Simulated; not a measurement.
# MnAl11H36: the cost of one run

Program: an electronic-structure code. Level of theory: DFT, PBE, plane-wave PAW, default files, scalar-relativistic, as far as a step names no other. These are calculated values, not measurements.

## Step 1: Starting point

It takes space group C2/m (No. 12, monoclinic). The conventional cell has a = 10.761 Å, b = 11.550 Å, c = 9.113 Å, α = 90.00°, β = 126.19°, γ = 90.00°. Around Mn (site symmetry 2/m) lie 6 H at 1.77 to 1.78 Å. Al (site symmetry 2/m) has 6 H at 1.77 to 1.78 Å as nearest neighbours. Al (site symmetry 2) has 6 H at 1.77 to 1.78 Å as nearest neighbours. Around Al (site symmetry 1) lie 6 H at 1.66 to 1.79 Å. Around Al (site symmetry m) lie 6 H at 1.66 to 1.79 Å. H (site symmetry m) has 2 Al at 1.67 Å as nearest neighbours. Around H (site symmetry -1) lie 2 Al at 1.67 Å. Only part of the 18 independent sites is listed.

Structure file:

```xyz
48
Lattice="0.0000 7.3555 5.7751 5.3806 0.0000 5.7751 5.3806 7.3555 0.0000" Properties=species:S:1:pos:R:3 pbc="T T T"
Mn    5.3806    7.3555    2.8875
Al    5.3806    7.3555    8.6626
Al    2.6903    3.6778    0.0000
Al    2.6903    3.6778    5.7751
Al    4.2368    7.9797    5.7751
Al    9.6174    7.9797    5.7751
Al    6.5244    6.7313    5.7751
Al    1.1438    6.7313    5.7751
Al    1.5465    3.0536    2.8875
Al    6.9271   10.4091    8.6626
Al    3.8341    4.3020    2.8875
Al    9.2147   11.6575    8.6626
H     0.0000    3.6778    2.8875
H     5.3806    3.6778    2.8875
H     2.6903    7.3555    5.7751
H     8.0709    7.3555    5.7751
H     4.1011    7.9271    7.5584
H     9.4817    7.9271    7.5584
H     6.6601    6.7840    7.5584
H     6.6601   14.1395    7.5584
H     1.4108    3.1062    1.1042
H     6.7914   10.4618    6.8793
H     3.9698    4.2493    1.1042
H     3.9698    4.2493    6.8793
H     1.2795    6.7840    3.9917
H     6.6601    6.7840    3.9917
H     4.1011    0.5715    3.9917
H     4.1011    7.9271    3.9917
H     3.9698    4.2493    4.6709
H     9.3504   11.6048   10.4460
H     6.7914   10.4618    4.6709
H     6.7914   10.4618   10.4460
H     5.8842    0.9577    5.7751
H     5.8842    8.3132    5.7751
H     4.8770   13.7534    5.7751
H     4.8770    6.3978    5.7751
H     3.1939    2.7201    2.8875
H     8.5746   10.0756    8.6626
H     2.1867    4.6355    2.8875
H     7.5673   11.9910    8.6626
H     3.3629    9.3967    5.7751
H     8.7435    9.3967    5.7751
H     7.3984    5.3144    5.7751
H     2.0177    5.3144    5.7751
H     6.0532    8.9921    2.8875
H     6.0532    8.9921    8.6626
H     4.7080    5.7189    2.8875
H     4.7080    5.7189    8.6626
```

Atom 1 of the input is the impurity.

## Step 2: Single point at the given positions

The input, input.yaml:

```yaml
crystal:
  lattice:
    - [0.0, 7.35553, 5.77509]
    - [5.38062, 0.0, 5.77509]
    - [5.38062, 7.35553, 0.0]
  atoms:
    - { symbol: Mn, position: [0.25, 0.25, 0.75], spin: 3.0 }
    - { symbol: Al, position: [0.75, 0.75, 0.25] }
    - { symbol: Al, position: [0.0, 0.0, 0.5] }
    - { symbol: Al, position: [0.5, 0.5, 0.0] }
    - { symbol: Al, position: [0.64872, 0.35128, 0.43614] }
    - { symbol: Al, position: [0.14872, 0.85128, 0.93614] }
    - { symbol: Al, position: [0.35128, 0.64872, 0.56386] }
    - { symbol: Al, position: [0.85128, 0.14872, 0.06386] }
    - { symbol: Al, position: [0.31386, 0.18614, 0.10128] }
    - { symbol: Al, position: [0.81386, 0.68614, 0.60128] }
    - { symbol: Al, position: [0.18614, 0.31386, 0.39872] }
    - { symbol: Al, position: [0.68614, 0.81386, 0.89872] }
    - { symbol: H, position: [0.5, 0.0, 0.0] }
    - { symbol: H, position: [0.0, 0.5, 0.5] }
    - { symbol: H, position: [0.75, 0.25, 0.25] }
    - { symbol: H, position: [0.25, 0.75, 0.75] }
    - { symbol: H, position: [0.81215, 0.49665, 0.26555] }
    - { symbol: H, position: [0.31215, 0.99665, 0.76555] }
    - { symbol: H, position: [0.49665, 0.81215, 0.42565] }
    - { symbol: H, position: [0.99665, 0.31215, 0.92565] }
    - { symbol: H, position: [0.17565, 0.01555, 0.24665] }
    - { symbol: H, position: [0.67565, 0.51555, 0.74665] }
    - { symbol: H, position: [0.01555, 0.17565, 0.56215] }
    - { symbol: H, position: [0.51555, 0.67565, 0.06215] }
    - { symbol: H, position: [0.68785, 0.00335, 0.23445] }
    - { symbol: H, position: [0.18785, 0.50335, 0.73445] }
    - { symbol: H, position: [0.00335, 0.68785, 0.07435] }
    - { symbol: H, position: [0.50335, 0.18785, 0.57435] }
    - { symbol: H, position: [0.32435, 0.48445, 0.25335] }
    - { symbol: H, position: [0.82435, 0.98445, 0.75335] }
    - { symbol: H, position: [0.48445, 0.32435, 0.93785] }
    - { symbol: H, position: [0.98445, 0.82435, 0.43785] }
    - { symbol: H, position: [0.0183, 0.9817, 0.1119] }
    - { symbol: H, position: [0.5183, 0.4817, 0.6119] }
    - { symbol: H, position: [0.9817, 0.0183, 0.8881] }
    - { symbol: H, position: [0.4817, 0.5183, 0.3881] }
    - { symbol: H, position: [0.1381, 0.3619, 0.2317] }
    - { symbol: H, position: [0.6381, 0.8619, 0.7317] }
    - { symbol: H, position: [0.3619, 0.1381, 0.2683] }
    - { symbol: H, position: [0.8619, 0.6381, 0.7683] }
    - { symbol: H, position: [0.82625, 0.17375, 0.45125] }
    - { symbol: H, position: [0.32625, 0.67375, 0.95125] }
    - { symbol: H, position: [0.17375, 0.82625, 0.54875] }
    - { symbol: H, position: [0.67375, 0.32625, 0.04875] }
    - { symbol: H, position: [0.29875, 0.20125, 0.92375] }
    - { symbol: H, position: [0.79875, 0.70125, 0.42375] }
    - { symbol: H, position: [0.20125, 0.29875, 0.57625] }
    - { symbol: H, position: [0.70125, 0.79875, 0.07625] }
magnetization:
  spin_polarized: true
total_charge: 1
kpoints:
  mp_grid: { grid: [3, 3, 3] }
scf:
  occupations: { method: fermi_dirac, width: 0.01 }
hamiltonian:
  xc: pbe
  pseudopotentials: { kind: paw }
output:
  forces: true
  stress: true
  populations: true
  efg:
    quadrupole_moments_barn: { Mn: 0.33, Al: 0.1466, H: 0.00285783 }
    contact_densities: true
  write_density: true
  write_potential: true
  elf: true
  volumetric_format: npy
```

Run with:

```sh
$ dft run input.yaml --threads 1 --pin off --max-ram 3072MiB --backend cpu --events-out ev --progress --plain --runs-dir out
```

**Question.** How long does this run take on 1 thread of Arm Neoverse V2, shared host, and how much memory does it need?

About 2 min, with a peak of 1.2 GiB.
